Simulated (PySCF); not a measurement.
# C5H5N5Pt (+2): ligand-field states, part 2 of 2

PySCF 2.14.0. Atoms count from 0.

## 6. Ligand-field states: state-averaged CASSCF (apical angle at 110°)

Job settings and geometry (Å):

```
{"job": {"kind": "lf", "basis": {"metal": "x2c-TZVPall", "ligand": "x2c-SVPall"}, "nevpt": true, "reuse": true}, "charge": 2, "metal": "Pt", "open_shell": "d8"}
Pt     0.000000     0.000000     0.000000
N      0.000000     0.000000     2.160000
C      0.000000     0.000000     3.310000
H      0.000000     0.000000     4.390000
N      2.029736     0.000000    -0.738764
C      3.110383     0.000000    -1.132087
H      4.125251     0.000000    -1.501468
N     -2.029736     0.000000    -0.738764
C     -3.110383     0.000000    -1.132087
H     -4.125251     0.000000    -1.501468
N      0.000000     2.029736    -0.738764
C      0.000000     3.110383    -1.132087
H      0.000000     4.125251    -1.501468
N     -0.000000    -2.029736    -0.738764
C     -0.000000    -3.110383    -1.132087
H     -0.000000    -4.125251    -1.501468
```

Method: state-averaged CASSCF of the metal d shell, SC-NEVPT2 on the averaged canonical orbitals, state-interaction spin-orbit coupling.

The program printed:

```text
basis functions 246, electrons 146, active (8e, 5o)
start from the orbitals of the previous structure
stage 1: DIIS on the effective Fock matrix, level shift 0.30
cycle   1  E = -18872.0451833089  dE = -1.887e+04  max|g| = 5.984e+01
cycle   2  E = -18876.2886785262  dE = -4.243e+00  max|g| = 5.537e-01
cycle   3  E = -18876.6401628390  dE = -3.515e-01  max|g| = 2.183e-01
cycle   4  E = -18876.6842898602  dE = -4.413e-02  max|g| = 6.051e-02
cycle   5  E = -18876.6915398765  dE = -7.250e-03  max|g| = 2.977e-02
cycle   6  E = -18876.6929813226  dE = -1.441e-03  max|g| = 1.321e-02
cycle   7  E = -18876.6932993037  dE = -3.180e-04  max|g| = 8.016e-03
cycle   8  E = -18876.6933967511  dE = -9.745e-05  max|g| = 4.363e-03
cycle   9  E = -18876.6934266692  dE = -2.992e-05  max|g| = 2.466e-03
cycle  10  E = -18876.6934338191  dE = -7.150e-06  max|g| = 1.239e-03
cycle  11  E = -18876.6934356961  dE = -1.877e-06  max|g| = 5.685e-04
cycle  12  E = -18876.6934361819  dE = -4.858e-07  max|g| = 2.699e-04
cycle  13  E = -18876.6934363460  dE = -1.641e-07  max|g| = 1.758e-04
cycle  14  E = -18876.6934363933  dE = -4.728e-08  max|g| = 1.031e-04
cycle  15  E = -18876.6934364102  dE = -1.684e-08  max|g| = 6.301e-05
cycle  16  E = -18876.6934364184  dE = -8.273e-09  max|g| = 3.502e-05
cycle  17  E = -18876.6934364217  dE = -3.227e-09  max|g| = 1.907e-05
cycle  18  E = -18876.6934364226  dE = -8.913e-10  max|g| = 1.022e-05
cycle  19  E = -18876.6934364228  dE = -2.328e-10  max|g| = 4.422e-06
converged average energy = -18876.6934364228

 mult deg   label        CASSCF/cm-1   NEVPT2/cm-1
   1   1   1A1                 0.0           0.0
   3   1   3B1             -2889.2        1499.8
   3   2   3E               2930.4        7967.8
   1   1   1B1              8022.2       10430.9
   3   1   3A2             11402.3       16675.1
   1   2   1E              13900.7       17079.5
   1   1   1A2             19339.5       23135.1
   3   1   3B2             17259.3       25127.3
   3   2   3E              18619.9       25718.1
   3   1   3A2             23119.0       28975.5
   1   1   1A1             26180.2       30178.1
   1   2   1E              28222.6       33186.9
   3   2   3E              27188.1       33247.9
   1   1   1B2             27508.8       33685.4
   1   1   1B1             32056.2       37850.9
   1   1   1B2             32941.0       38788.6
   1   2   1E              35347.3       42049.8
   1   1   1A1             35630.0       42266.0
   1   1   1A1             54479.2       57048.5

spin-orbit levels / cm-1
      0.00  x1  1A1 0.80 3E 0.16 3A2 0.04
   1433.31  x1  3B1 0.79 3E 0.18
   1701.85  x2  3B1 0.81 3E 0.14
   7033.60  x1  3E 0.92 1A2 0.03
   7263.54  x1  3E 0.72 3A2 0.17 1A1 0.09
   8074.92  x1  1B1 0.52 3E 0.42 3B2 0.03
   9952.72  x2  3E 0.66 1E 0.13 3A2 0.10
  14835.43  x1  3E 0.76 3B1 0.19
  16176.64  x1  3E 0.50 1B1 0.38 3E 0.11
  19137.31  x2  3A2 0.35 1E 0.27 3E 0.19
  19323.00  x1  3A2 0.51 3E 0.29 1A1 0.07
  19997.65  x2  1E 0.43 3A2 0.33 3A2 0.08
  22777.80  x1  3B2 0.45 3E 0.44 1B1 0.06
  24114.28  x2  3B2 0.34 3E 0.31 3A2 0.19
  25036.64  x1  3E 0.30 1A1 0.21 3A2 0.20
  25819.56  x1  1A2 0.73 3E 0.18 3E 0.07
  27402.56  x1  3E 0.49 3E 0.31 1B2 0.16
  30122.99  x1  3E 0.77 1A2 0.22
  30571.82  x2  3B2 0.46 3A2 0.34 3E 0.12
  31212.80  x1  3E 0.46 1B2 0.29 3E 0.23
  32495.39  x1  3B2 0.37 3E 0.25 3E 0.20
  32648.93  x1  3A2 0.55 1A1 0.21 3E 0.15
  34316.44  x2  3E 0.42 3A2 0.24 1E 0.20
  35300.94  x1  3E 0.58 3A2 0.19 3E 0.11
  36801.18  x2  3E 0.68 1E 0.16 3A2 0.13
  37344.56  x1  1A1 0.53 3E 0.21 3E 0.14
  37562.71  x1  3E 0.95
  38013.41  x1  3E 0.72 3B2 0.12 1B1 0.09
  39252.87  x2  1E 0.53 3E 0.18 1E 0.10
  42166.41  x1  1B2 0.84 1B2 0.09 3E 0.04
```

It took 35 s on 1 thread of Arm Neoverse V2, shared host; peak memory 0.74 GiB.

Warnings kept with the result: strongly covalent, metal-shell active space is small for this complex.

In short:

```csv
quantity,value
spin-orbit constant ζ,4144 cm⁻¹
```

Powder susceptibility:

```csv
T (K),χT (cm³ K/mol),μ(eff)
2,0.000,0.06
20,0.004,0.18
100,0.021,0.41
300,0.067,0.73
```

## 7. The runs side by side

From the NEVPT2 states (cm⁻¹; the spread is that of the fitted one-electron ligand-field levels):

```csv
step,setting,ground state,next state,orbital spread,Racah B,ζ,"μ(eff), 300 K"
2,as given,1A1,3B1 at 1540,27106,779,4184,0.50
3,apical angle at 90,1A1,3B1 at 540,29243,776,4226,1.08
4,apical angle at 95,1A1,3B1 at 1180,28564,778,4206,0.53
5,apical angle at 105,1A1,3B1 at 1637,25489,781,4162,0.56
6,apical angle at 110,1A1,3B1 at 1500,23406,781,4144,0.73
```

## 8. Summary of results

What follows sums up all 2 parts.

| quantity | value |
| --- | --- |
| spin-orbit constant ζ (step 2, state-averaged CASSCF) | 4184 cm⁻¹ |
| ground multiplicity, μ(eff) at 300 K (step 2, 5 donors at 2.16 Å) | 1, 0.50 μB |
| ground multiplicity, μ(eff) at 300 K (step 3, 5 donors at 2.16 Å) | 1, 1.08 μB |
| ground multiplicity, μ(eff) at 300 K (step 4, 5 donors at 2.16 Å) | 1, 0.53 μB |
| ground multiplicity, μ(eff) at 300 K (step 5, 5 donors at 2.16 Å) | 1, 0.56 μB |
| ground multiplicity, μ(eff) at 300 K (step 6, 5 donors at 2.16 Å) | 1, 0.73 μB |

What this shows: In step 2 the ground spin is not settled: NEVPT2 puts multiplicity 1 lowest, 1540 cm⁻¹ below multiplicity 3, and CASSCF favours 3. In step 2, χT goes from 0.00 at 2 K to 0.03 cm³ K/mol at 300 K: the ground level is non-magnetic, and only a small temperature-independent term remains. In step 3 the ground spin is not settled: NEVPT2 puts multiplicity 1 lowest, 540 cm⁻¹ below multiplicity 3, and CASSCF favours 3. In step 4 the ground spin is not settled: NEVPT2 puts multiplicity 1 lowest, 1180 cm⁻¹ below multiplicity 3, and CASSCF favours 3. In step 5 the ground spin is not settled: NEVPT2 puts multiplicity 1 lowest, 1637 cm⁻¹ below multiplicity 3, and CASSCF favours 3. In step 6 the ground spin is not settled: NEVPT2 puts multiplicity 1 lowest, 1500 cm⁻¹ below multiplicity 3, and CASSCF favours 3. The spread of the ligand-field levels runs from 23406 cm⁻¹ (apical angle at 110) to 29243 cm⁻¹ (apical angle at 90); μ(eff) at 300 K: 0.50 to 1.08 μB. The bonding is strongly covalent, and an active space of the metal's shell alone is small for it, so these values are rough.
